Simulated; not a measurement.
**CaZrN2: a trial structure relaxed**

Where does this trial cell of CaZrN2 go when cell and atoms are let free?

Program: an electronic-structure code. Level of theory: DFT PBE, scalar-relativistic, plane waves, PAW. These are calculated values, not measurements.

### 1 The starting structure

Symmetry: P4/mmm, No. 123, tetragonal system. Conventional cell: a = 3.468 Å, b = 3.468 Å, c = 5.902 Å, α = 90.00°, β = 90.00°, γ = 90.00°. Ca (site symmetry 4/mmm) is surrounded by 2 Zr at 2.95 Å. Zr (site symmetry 4/mmm) has 4 N at 1.73 Å as nearest neighbours. N (site symmetry mmm) is surrounded by 2 Zr at 1.73 Å.

Structure file:

```xyz
4
Lattice="3.4681 0.0000 0.0000 0.0000 3.4681 0.0000 0.0000 0.0000 5.9024" Properties=species:S:1:pos:R:3 pbc="T T T"
Ca    0.0000    0.0000    0.0000
Zr    0.0000    0.0000    2.9512
N     0.0000    1.7341    2.9512
N     1.7341    0.0000    2.9512
```

Recipe of the guess: random cell by space group and Wyckoff sites (P4/mmm, No. 123). Its size is a rough estimate.

### 2 A first look at the guess

The input, input.yaml:

```yaml
crystal:
  lattice:
    - [3.46810703, 0.0, 0.0]
    - [0.0, 3.46810703, 0.0]
    - [0.0, 0.0, 5.90242996]
  atoms:
    - { symbol: Ca, position: [0.0, 0.0, 0.0] }
    - { symbol: Zr, position: [0.0, 0.0, 0.5] }
    - { symbol: "N", position: [0.0, 0.5, 0.5] }
    - { symbol: "N", position: [0.5, 0.0, 0.5] }
basis:
  ecutwfc: 420
kpoints:
  mp_grid: { grid: [6, 6, 4] }
hamiltonian:
  xc: pbe
scf:
  occupations: { method: gaussian, width: 0.1 }
  lower_state_search: "off"
output:
  forces: true
  stress: true
  eigenvalues: true
```

On the command line:

```
$ dft run input.yaml --threads 1 --pin off --max-ram 2560MiB --backend cpu --events-out ev --progress --plain --runs-dir out
```

Log, cut to the lines that bear on the results:

```text
Warning: RAYON_NUM_THREADS=1 ignored (pool sized by the plan → 1); use --threads N
[...]
Pseudopotentials: kind: paw
Pseudopotential: Ca, paw, valence charge 10, recommended cutoff 420 eV (normal), Ca.paw
Pseudopotential: Zr, paw, valence charge 12, recommended cutoff 420 eV (normal), Zr.paw
Pseudopotential: N, paw, valence charge 5, recommended cutoff 420 eV (normal), N.paw
Functional definition: PBE
[...]
Crystal: 4 atoms, lattice volume = 70.993 Å³
Basis set: ecut = 420 eV, 1367 PW (Γ), exchange–correlation on 48×48×80 points (8 copies of the dense FFT grid, shifted against one another)
Bands: 20, of which v1, the nominal top of the filled ones, is band 16 counted from 1 (15 counted from 0)
Symmetry: 16 space group operations
Space group: P4/mmm (ITA 123), of the structure as read, at distance tolerance 4.1e-5 Å
k-points: 30 of 144
[...]
SCF iter   1: F=—  HF=-6759.900823 eV  |F-HF|=—  |Δ(HF+E_count)|=         —  Δρ=3.25e-2  dr2=1.23e0  ethr=1.77e-3  ⟨swp⟩=7.5  Hψ=3250  notcnv=0
[...]
SCF iter  10: F=-6759.736166 eV  HF=-6759.736166 eV  |F-HF|=4.34e-10  |Δ(HF+E_count)|=   1.04e-8  Δρ=1.80e-6  dr2=2.71e-9  ethr=3.13e-10  ⟨swp⟩=4.4  Hψ=2042  notcnv=0
[...]
SCF converged after 10 iterations
Free energy (F): -6759.736166 eV
[...]
E sigma→0 (E₀):  -6759.727800 eV
Entropy (-TS):   -0.016733 eV (-4.183 meV/atom)
Fermi energy:    9.199783 eV
[...]
--- Forces (eV/Å), atoms counted from 1 ---
  atom   1  Ca     0.00000000     0.00000000     0.00000000
  atom   2  Zr    -0.00000000     0.00000000     0.00000000
  atom   3  N      0.00000000     0.00000000     0.00000000
  atom   4  N      0.00000000    -0.00000000     0.00000000
[...]
--- Stress (GPa, compression-positive) ---
       78.945210       0.000000       0.000000
        0.000000      78.945210       0.000000
        0.000000       0.000000      12.602725
  P = ⅓ Tr σ = 56.8310 GPa (568.310 kbar)
--- Band table (eV; the first three rows and the last of 30) ---
  k-point 0: bands = ["-38.4790", "-33.0507", "-17.9192", "-17.9192", "-16.5788", "-13.9863", "-13.9605", "-13.9605", "-6.0116", "-5.8349", "5.4703", "5.9014", "7.2583", "7.5072", "7.5072", "8.9598", "10.0257", "10.6227", "10.6227", "11.6064"]
[...]
```

Run time: 2.1 s. Hardware: 1 thread of Intel Xeon Platinum 8488C (Sapphire Rapids), shared host; peak memory 0.41 GiB.

From the probe: pressure 56.8 GPa, largest force 0.00 eV/Å, gap on this mesh none (metal). A guess like this is first relaxed loosely on the coarse mesh.

### 3 Rough relaxation on the coarse mesh

Edit input.yaml of step 2 so:

```diff
@@ -23 +23,6 @@
   eigenvalues: true
+relax:
+  adjacent_minimum: "off"
+  f_tol: 0.04
+  max_steps: 70
+  cell: { stress_tol: 0.4 }
```

On the command line:

```
$ dft run input.yaml --threads 1 --pin off --max-ram 2560MiB --backend cpu --events-out ev --progress --plain --runs-dir out
```

Log:

```text
Warning: RAYON_NUM_THREADS=1 ignored (pool sized by the plan → 1); use --threads N
Engine: dft, x86_64-unknown-linux-gnu
[... 5 set-up lines as earlier in the session ...]
  parameter kappa = 0.804
  parameter beta = 0.06672455060314922
  exchange = pbe_x(kappa = kappa, mu = beta*pi^2/3)
  correlation = pbe_c(beta = beta)
Crystal: 4 atoms, lattice volume = 70.993 Å³
Basis set: ecut = 420 eV, 1367 PW (Γ), exchange–correlation on 48×48×80 points (8 copies of the dense FFT grid, shifted against one another)
Bands: 20, of which v1, the nominal top of the filled ones, is band 16 counted from 1 (15 counted from 0)
[... 2 set-up lines as earlier in the session ...]
k-points: 30 of 144
Non-local potential: Ca, projectors of the file, l = 0: 3, l = 1: 2, l = 2: 2
Non-local potential: Zr, projectors of the file, l = 0: 3, l = 1: 2, l = 2: 2, l = 3: 2
Non-local potential: N, projectors of the file, l = 0: 2, l = 1: 2, l = 2: 1
PAW form: soft (Blöchl's): semilocal exchange-correlation on the pseudo side does not see the compensation charge
PAW one-centre angular grid: Ca, 110 points (default); XC on 64 Gauss nodes
PAW one-centre angular grid: Zr, 590 points (default); XC on 64 Gauss nodes
PAW one-centre angular grid: N, 110 points (default); XC on 64 Gauss nodes
Initial density: superposition of atomic densities (neutral atoms: chi_scale 0, normalization atom), corrected by the library's trained network
Initial wavefunctions: pseudopotential atomic-orbital guess
Functional: x = pbe(κ = 0.804, μ = 0.2195149727645171), c = pbe(β = 0.06672455060314922)
SCF iter   1: F=—  HF=-6759.900822 eV  |F-HF|=—  |Δ(HF+E_count)|=         —  Δρ=3.25e-2  dr2=1.23e0  ethr=1.77e-3  ⟨swp⟩=7.5  Hψ=3249  notcnv=0
preconditioner: auto → Kerker (q_TF=auto, 2.389 Å⁻¹)  [metal: Δε(μ)=0.058 eV  Ē_g=6.725 eV  σ=0.100 eV  W_gap=0.32  n_scr=16 (ndim 8)  ℏωp=17.6 eV  f_vac=0.004  D(μ)=2.45/eV (n_scr^D=16)]
SCF iter   2: F=—  HF=-6759.780352 eV  |F-HF|=—  |Δ(HF+E_count)|=   1.20e-1  Δρ=1.84e-2  dr2=2.31e-1  ethr=1.77e-3  ⟨swp⟩=2.7  Hψ=1162  notcnv=0
SCF iter   3: F=—  HF=-6759.751311 eV  |F-HF|=—  |Δ(HF+E_count)|=   2.90e-2  Δρ=9.50e-3  dr2=6.17e-2  ethr=7.21e-4  ⟨swp⟩=2.0  Hψ=670  notcnv=0
SCF iter   4: F=—  HF=-6759.736378 eV  |F-HF|=—  |Δ(HF+E_count)|=   1.49e-2  Δρ=2.29e-3  dr2=9.09e-3  ethr=1.93e-4  ⟨swp⟩=2.4  Hψ=914  notcnv=0
SCF iter   5: F=—  HF=-6759.735945 eV  |F-HF|=—  |Δ(HF+E_count)|=   4.33e-4  Δρ=1.03e-3  dr2=8.31e-4  ethr=2.84e-5  ⟨swp⟩=1.1  Hψ=658  notcnv=0
SCF iter   6: F=—  HF=-6759.735983 eV  |F-HF|=—  |Δ(HF+E_count)|=   3.81e-5  Δρ=2.35e-4  dr2=6.49e-5  ethr=2.60e-6  ⟨swp⟩=1.8  Hψ=763  notcnv=0
SCF iter   7: F=—  HF=-6759.736162 eV  |F-HF|=—  |Δ(HF+E_count)|=   1.79e-4  Δρ=7.31e-5  dr2=7.02e-6  ethr=2.03e-7  ⟨swp⟩=2.4  Hψ=810  notcnv=0
SCF iter   8: F=—  HF=-6759.736166 eV  |F-HF|=—  |Δ(HF+E_count)|=   3.68e-6  Δρ=1.77e-5  dr2=3.47e-7  ethr=2.20e-8  ⟨swp⟩=2.0  Hψ=775  notcnv=0
SCF iter   9: F=—  HF=-6759.736166 eV  |F-HF|=—  |Δ(HF+E_count)|=   2.95e-7  Δρ=7.71e-6  dr2=1.49e-7  ethr=3.13e-10  ⟨swp⟩=5.2  Hψ=2503  notcnv=0
SCF iter  10: F=-6759.736166 eV  HF=-6759.736166 eV  |F-HF|=4.49e-10  |Δ(HF+E_count)|=   1.04e-8  Δρ=1.79e-6  dr2=2.68e-9  ethr=3.13e-10  ⟨swp⟩=4.5  Hψ=2057  notcnv=0
SCF 1 converged in 10 iterations: F = -6759.736166 eV  dr2 = 2.68e-9
relax step   1: F+E_penalty+E_count = -6759.73616629 eV  Δ(F+E_penalty+E_count) = +0.000e0 eV  max|allowed force component| = 2.132e-29 eV/Å  Δτ_max = 0.0000 Å  P = +56.831 GPa  Ω = 70.993 Å³  (10 SCF iters, dr2 threshold 1.00e-7 eV, accepted)
Crystal: 4 atoms, lattice volume = 79.154 Å³
Basis set: ecut = 420 eV, 1523 PW (Γ), exchange–correlation on 48×48×80 points (8 copies of the dense FFT grid, shifted against one another)
Initial density: handed on by an earlier stage of this run
Initial wavefunctions: those handed on with the density
iter 1 solved again at ethr=1.37e-3 eV; its pass at ethr=3.10e-3 eV (dr2=4.39e-1 eV) is discarded
SCF iter   1: F=—  HF=-6762.658299 eV  |F-HF|=—  |Δ(HF+E_count)|=         —  Δρ=1.78e-2  dr2=4.39e-1  ethr=1.37e-3  ⟨swp⟩=1.0  Hψ=3728  notcnv=0
preconditioner: auto → LDOS  [metal: Δε(μ)=0.033 eV  Ē_g=6.553 eV  σ=0.100 eV  W_gap=0.18  n_scr=16 (ndim 8)  ℏωp=16.7 eV  f_vac=0.017  D(μ)=2.95/eV (n_scr^D=20)  β→1.0]
SCF iter   2: F=—  HF=-6762.572189 eV  |F-HF|=—  |Δ(HF+E_count)|=   8.61e-2  Δρ=6.09e-3  dr2=2.07e-2  ethr=1.37e-3  ⟨swp⟩=2.3  Hψ=915  notcnv=0
preconditioner: auto → Kerker (q_TF=auto, 2.346 Å⁻¹)  [metal: Δε(μ)=0.052 eV  Ē_g=6.377 eV  σ=0.100 eV  W_gap=0.29  n_scr=16 (ndim 8)  ℏωp=16.7 eV  f_vac=0.007  D(μ)=3.34/eV (n_scr^D=36)  β→0.5]
SCF iter   3: F=—  HF=-6762.571117 eV  |F-HF|=—  |Δ(HF+E_count)|=   1.07e-3  Δρ=3.24e-3  dr2=8.84e-3  ethr=6.46e-5  ⟨swp⟩=2.3  Hψ=914  notcnv=0
SCF iter   4: F=—  HF=-6762.570797 eV  |F-HF|=—  |Δ(HF+E_count)|=   3.20e-4  Δρ=9.00e-4  dr2=1.54e-3  ethr=2.76e-5  ⟨swp⟩=1.1  Hψ=604  notcnv=0
SCF iter   5: F=—  HF=-6762.570894 eV  |F-HF|=—  |Δ(HF+E_count)|=   9.71e-5  Δρ=3.77e-4  dr2=2.29e-4  ethr=4.81e-6  ⟨swp⟩=1.1  Hψ=643  notcnv=0
SCF iter   6: F=—  HF=-6762.571046 eV  |F-HF|=—  |Δ(HF+E_count)|=   1.52e-4  Δρ=9.15e-5  dr2=1.10e-5  ethr=7.17e-7  ⟨swp⟩=2.0  Hψ=759  notcnv=0
SCF iter   7: F=—  HF=-6762.571054 eV  |F-HF|=—  |Δ(HF+E_count)|=   8.19e-6  Δρ=2.04e-5  dr2=5.84e-7  ethr=3.44e-8  ⟨swp⟩=2.0  Hψ=784  notcnv=0
SCF iter   8: F=-6762.571054 eV  HF=-6762.571054 eV  |F-HF|=3.07e-8  |Δ(HF+E_count)|=   4.61e-7  Δρ=4.74e-6  dr2=2.41e-8  ethr=1.25e-9  ⟨swp⟩=5.5  Hψ=2477  notcnv=0
SCF 2 converged in 8 iterations: F = -6762.571054 eV  dr2 = 2.41e-8
relax step   2: F+E_penalty+E_count = -6762.57105438 eV  Δ(F+E_penalty+E_count) = -2.835e0 eV  max|allowed force component| = 1.171e-30 eV/Å  Δτ_max = 0.0000 Å  P = +34.724 GPa  Ω = 79.154 Å³  energy of the carried Pulay correction = -1.414e-2 eV  (8 SCF iters, dr2 threshold 4.00e-7 eV, accepted)
Crystal: 4 atoms, lattice volume = 87.173 Å³
Basis set: ecut = 420 eV, 1725 PW (Γ), exchange–correlation on 48×48×80 points (8 copies of the dense FFT grid, shifted against one another)
iter 1 solved again at ethr=9.87e-4 eV; its pass at ethr=3.10e-3 eV (dr2=3.16e-1 eV) is discarded
SCF iter   1: F=—  HF=-6764.489274 eV  |F-HF|=—  |Δ(HF+E_count)|=         —  Δρ=2.40e-2  dr2=3.19e-1  ethr=9.87e-4  ⟨swp⟩=1.0  Hψ=3557  notcnv=0
preconditioner: auto → LDOS  [metal: Δε(μ)=0.049 eV  Ē_g=6.014 eV  σ=0.100 eV  W_gap=0.26  n_scr=16 (ndim 8)  ℏωp=15.9 eV  f_vac=0.025  D(μ)=3.65/eV (n_scr^D=36)  β→1.0]
SCF iter   2: F=—  HF=-6764.419087 eV  |F-HF|=—  |Δ(HF+E_count)|=   7.02e-2  Δρ=7.13e-3  dr2=4.56e-2  ethr=9.87e-4  ⟨swp⟩=2.2  Hψ=928  notcnv=0
SCF iter   3: F=—  HF=-6764.428136 eV  |F-HF|=—  |Δ(HF+E_count)|=   9.05e-3  Δρ=2.23e-3  dr2=4.78e-3  ethr=1.42e-4  ⟨swp⟩=2.0  Hψ=748  notcnv=0
SCF iter   4: F=—  HF=-6764.428989 eV  |F-HF|=—  |Δ(HF+E_count)|=   8.53e-4  Δρ=9.69e-4  dr2=1.23e-3  ethr=1.49e-5  ⟨swp⟩=2.1  Hψ=882  notcnv=0
SCF iter   5: F=—  HF=-6764.428943 eV  |F-HF|=—  |Δ(HF+E_count)|=   4.55e-5  Δρ=2.49e-4  dr2=9.50e-5  ethr=3.84e-6  ⟨swp⟩=2.0  Hψ=754  notcnv=0
SCF iter   6: F=—  HF=-6764.428959 eV  |F-HF|=—  |Δ(HF+E_count)|=   1.59e-5  Δρ=5.22e-5  dr2=4.07e-6  ethr=2.97e-7  ⟨swp⟩=1.5  Hψ=637  notcnv=0
SCF iter   7: F=-6764.428960 eV  HF=-6764.428960 eV  |F-HF|=1.32e-7  |Δ(HF+E_count)|=   6.22e-7  Δρ=1.46e-5  dr2=2.92e-7  ethr=1.25e-9  ⟨swp⟩=3.4  Hψ=2509  notcnv=0
SCF 3 converged in 7 iterations: F = -6764.428960 eV  dr2 = 2.92e-7
relax step   3: F+E_penalty+E_count = -6764.42895953 eV  Δ(F+E_penalty+E_count) = -1.858e0 eV  max|allowed force component| = 2.367e-29 eV/Å  Δτ_max = 0.0000 Å  P = +21.197 GPa  Ω = 87.173 Å³  energy of the carried Pulay correction = -2.665e-2 eV  (7 SCF iters, dr2 threshold 4.00e-7 eV, accepted)
[... 12 lines left out ...]
relax step   4: F+E_penalty+E_count = -6765.44322039 eV  Δ(F+E_penalty+E_count) = -1.014e0 eV  max|allowed force component| = 3.155e-30 eV/Å  Δτ_max = 0.0000 Å  P = +8.443 GPa  Ω = 94.384 Å³  energy of the carried Pulay correction = -3.691e-2 eV  (7 SCF iters, dr2 threshold 4.00e-7 eV, accepted)
[... 11 lines left out ...]
relax step   5: F+E_penalty+E_count = -6765.66698835 eV  Δ(F+E_penalty+E_count) = -2.238e-1 eV  max|allowed force component| = 9.171e-30 eV/Å  Δτ_max = 0.0000 Å  P = +1.736 GPa  Ω = 100.124 Å³  energy of the carried Pulay correction = -4.446e-2 eV  (6 SCF iters, dr2 threshold 4.00e-7 eV, accepted)
[... 11 lines left out ...]
relax step   6: F+E_penalty+E_count = -6765.67749433 eV  Δ(F+E_penalty+E_count) = -1.051e-2 eV  max|allowed force component| = 1.676e-30 eV/Å  Δτ_max = 0.0000 Å  P = +0.073 GPa  Ω = 102.302 Å³  energy of the carried Pulay correction = -4.719e-2 eV  (6 SCF iters, dr2 threshold 4.00e-7 eV, accepted)
[... 12 lines left out ...]
relax step   7: F+E_penalty+E_count = -6766.02371557 eV  Δ(F+E_penalty+E_count) = -3.462e-1 eV  max|allowed force component| = 1.183e-30 eV/Å  Δτ_max = 0.0000 Å  P = +3.192 GPa  Ω = 102.302 Å³  stress off target by 4.30e0 GPa  SCF on the basis re-selected at this cell (its energy is not comparable with the rows above)  (7 SCF iters)
[... 12 lines left out ...]
relax step   8: F+E_penalty+E_count = -6766.07579067 eV  Δ(F+E_penalty+E_count) = -5.208e-2 eV  max|allowed force component| = 3.162e-28 eV/Å  Δτ_max = 0.0000 Å  P = +0.239 GPa  Ω = 106.985 Å³  energy of the carried Pulay correction = -6.745e-3 eV  (6 SCF iters, dr2 threshold 4.00e-7 eV, accepted)
[... 10 lines left out ...]
relax step   9: F+E_penalty+E_count = -6766.07554370 eV  Δ(F+E_penalty+E_count) = +2.470e-4 eV  max|allowed force component| = 2.564e-30 eV/Å  Δτ_max = 0.0000 Å  P = +0.023 GPa  Ω = 107.613 Å³  energy of the carried Pulay correction = -7.785e-3 eV  (5 SCF iters, dr2 threshold 4.00e-7 eV, accepted)
iter 1 solved again at ethr=3.70e-6 eV; its pass at ethr=3.10e-3 eV (dr2=1.18e-3 eV) is discarded
SCF iter   1: F=—  HF=-6766.083399 eV  |F-HF|=—  |Δ(HF+E_count)|=         —  Δρ=2.06e-4  dr2=8.68e-6  ethr=3.70e-6  ⟨swp⟩=2.4  Hψ=4877  notcnv=0
eigensolver tolerance schedule: the retry pair's looser diagonalisation over-reported the residual by 135.33 of it (diagonalisation noise at 0.19 of the residual, at the tolerance the schedule requests for it); recorded, not acted on — ethr = c·dr2/N_el stays at c = 1.0e-1
preconditioner: auto → LDOS  [metal: Δε(μ)=0.057 eV  Ē_g=5.492 eV  σ=0.100 eV  W_gap=0.31  n_scr=20 (ndim 8)  ℏωp=14.3 eV  f_vac=0.097  D(μ)=4.35/eV (n_scr^D=36)  β→1.0]
SCF iter   2: F=—  HF=-6766.083580 eV  |F-HF|=—  |Δ(HF+E_count)|=   1.81e-4  Δρ=7.58e-5  dr2=5.82e-6  ethr=2.71e-8  ⟨swp⟩=2.1  Hψ=997  notcnv=0
SCF iter   3: F=—  HF=-6766.083579 eV  |F-HF|=—  |Δ(HF+E_count)|=   1.50e-6  Δρ=1.87e-5  dr2=1.50e-7  ethr=1.82e-8  ⟨swp⟩=2.0  Hψ=786  notcnv=0
SCF iter   4: F=—  HF=-6766.083581 eV  |F-HF|=—  |Δ(HF+E_count)|=   1.61e-6  Δρ=6.31e-6  dr2=5.06e-8  ethr=4.70e-10  ⟨swp⟩=2.0  Hψ=833  notcnv=0
SCF iter   5: F=—  HF=-6766.083581 eV  |F-HF|=—  |Δ(HF+E_count)|=  9.09e-10  Δρ=3.31e-6  dr2=1.38e-8  ethr=1.58e-10  ⟨swp⟩=1.7  Hψ=699  notcnv=0
SCF iter   6: F=-6766.083581 eV  HF=-6766.083581 eV  |F-HF|=9.60e-10  |Δ(HF+E_count)|=   1.22e-9  Δρ=1.01e-6  dr2=1.28e-9  ethr=8.00e-12  ⟨swp⟩=3.1  Hψ=2149  notcnv=0
SCF 10 converged in 6 iterations: F = -6766.083581 eV  dr2 = 1.28e-9
relax step  10: F+E_penalty+E_count = -6766.08358053 eV  Δ(F+E_penalty+E_count) = -8.037e-3 eV  max|allowed force component| = 2.958e-31 eV/Å  Δτ_max = 0.0000 Å  P = +0.026 GPa  Ω = 107.613 Å³  stress off target by 7.27e-2 GPa  SCF on the basis re-selected at this cell (its energy is not comparable with the rows above)  (6 SCF iters)
basis re-selected at this cell: Δ(F+E_penalty+E_count) = -8.037e-3 eV, ΔP = +0.003 GPa vs the last step (what re-selecting the basis moved, of the pressure what is left beyond the Pulay correction that the steps carried, after the strain that the cell walked since its last selection, with what the two solves' SCF thresholds leave and, on support functions, any second-order correction that the steps lacked; it is no measure of the basis error at this ecutwfc). This SCF's stress stands 7.27e-2 GPa from its target on what of the cell is left free (relax.cell.stress_tol is 4.00e-1 GPa) and its largest allowed force component is 2.96e-31 eV/Å (relax.f_tol is 4.00e-2 eV/Å): within both
SCF converged after 6 iterations
Free energy (F): -6766.083581 eV
Harris-Foulkes:  -6766.083581 eV  (|F-HF|=9.60e-10)
Internal energy: -6766.061847 eV  (E = F + TS)
E sigma→0 (E₀):  -6766.072714 eV
Entropy (-TS):   -0.021734 eV (-5.433 meV/atom)
Fermi energy:    4.719924 eV
--- Per-component energies (eV) ---
  E_band       = -398.789207
  E_kinetic    = 859.767084
  E_local      = -2776.119122  (includes V_loc(G=0)·N_el)
  E_nonlocal   = 235.213748
  E_hartree    = 985.526472
  E_xc         = -414.443654
  E_vxc        = -508.392640  (∫ρ·V_xc dr)
  E_paw        = -4064.502228  (= ΣΔE_a)
  E_vpaw       = -180.311526  (= ΣTr[D̂ρ^β])
  E_aug_tail   = 0.000190  (compensation charges beyond the density's cutoff)
  E_ewald      = -1591.504337
  E_smearing   = -0.021734  (= −TS)
  E_closure    = -0.000000  (closes the sum)
  Σ components = -6766.083581   (vs F -6766.083581, Δ=0.00e0)
--- Forces (eV/Å), atoms counted from 1 ---
  atom   1  Ca     0.00000000     0.00000000     0.00000000
  atom   2  Zr     0.00000000     0.00000000     0.00000000
  atom   3  N     -0.00000000     0.00000000     0.00000000
  atom   4  N      0.00000000     0.00000000     0.00000000
  max |Σ_I F_I| component: 3.94e-31 eV/Å
--- Stress (GPa, compression-positive) ---
        0.002299       0.000000       0.000000
        0.000000       0.002299       0.000000
        0.000000       0.000000       0.072654
  P = ⅓ Tr σ = 0.0258 GPa (0.258 kbar)
--- Band table (eV; the first three rows and the last of 30) ---
  k-point 0: bands = ["-42.9996", "-38.1250", "-21.4276", "-21.0962", "-21.0962", "-19.1209", "-19.1209", "-18.9948", "-8.2267", "-7.7047", "2.5780", "2.7076", "3.7797", "3.7797", "4.2440", "4.8493", "5.1725", "5.1725", "5.8067", "5.8067"]
  k-point 1: bands = ["-42.9994", "-38.1254", "-21.4011", "-21.0958", "-21.0958", "-19.1216", "-19.1216", "-19.0322", "-8.2233", "-7.7040", "1.9731", "3.7469", "3.7662", "3.7662", "4.1232", "5.0649", "5.1670", "5.1670", "6.0740", "6.1212"]
  k-point 2: bands = ["-42.9993", "-38.1259", "-21.3738", "-21.0954", "-21.0954", "-19.1222", "-19.1222", "-19.0703", "-8.2199", "-7.7035", "1.7449", "3.7533", "3.7533", "4.0202", "4.9423", "5.0460", "5.1640", "5.1640", "6.2515", "6.8114"]
  k-point 29: bands = ["-42.9956", "-38.1230", "-21.3621", "-21.2126", "-21.2126", "-19.1486", "-19.1486", "-19.0649", "-6.6707", "-6.6707", "1.0892", "1.2977", "1.3440", "2.3377", "2.3377", "5.5359", "5.8006", "5.9320", "6.2684", "6.4007"]
--- Relaxed structure (8 steps of the walk, 8 accepted, 2 SCFs on fresh bases) ---
  F+E_penalty+E_count = -6766.08358053 eV   max|allowed force component| = 2.958e-31 eV/Å   (the final SCF, on the basis selected at the relaxed cell)
  cell:  # Å, volume = 107.6128 Å³
    - [4.212871463401596, -1.9357188602535397e-33, 0.0]
    - [-1.7744089552324113e-33, 4.212871463401596, 0.0]
    - [0.0, 0.0, 6.063276637210438]
  atoms:
    - { symbol: Ca, position: [-2.168852334052446e-34, -6.687027778197754e-35, 0.0] }
    - { symbol: Zr, position: [7.013888502912894e-34, -7.051731609580022e-35, 0.5] }
    - { symbol: N, position: [-1.0752611190702965e-33, 0.5, 0.5] }
    - { symbol: N, position: [0.5, -1.4686447038841753e-35, 0.5] }
```

Wall time 24 s (1 thread of Intel Xeon Platinum 8488C (Sapphire Rapids), shared host); peak memory 0.46 GiB.

Relaxation path:

```
step  E - E(step 1) (eV/cell)  largest force component (eV/Å)  pressure (GPa)  volume (Å³)
   1                   0.0000                          0.0000           56.83        70.99
   2                  -2.8349                          0.0000           34.72        79.15
   3                  -4.6928                          0.0000           21.20        87.17
   4                  -5.7071                          0.0000            8.44        94.38
   5                  -5.9308                          0.0000            1.74       100.12
   6                  -5.9413                          0.0000            0.07       102.30
   7                  -6.2876                          0.0000            3.19       102.30
   8                  -6.3396                          0.0000            0.24       106.98
   9                  -6.3394                          0.0000            0.02       107.61
  10                  -6.3474                          0.0000            0.03       107.61
```

Step 1 is the start. Steps 7, 10 each repeat the geometry before them on a plane-wave basis chosen anew, so the energy can jump there without any move.

|  | before | after | change |
| --- | --- | --- | --- |
| a (Å) | 3.468 | 4.213 | +21.5 % |
| b (Å) | 3.468 | 4.213 | +21.5 % |
| c (Å) | 5.902 | 6.063 | +2.7 % |
| volume (Å³/atom) | 17.75 | 26.90 | +51.6 % |
| shortest distance (Å) | 1.734 | 2.106 | +21.5 % |
| space group (0.01 Å) | P4/mmm | P4/mmm | same |

The run keeps the 16 symmetry operations of the start, so it could not have lowered the symmetry.

(Part 1 of 2 ends here.)
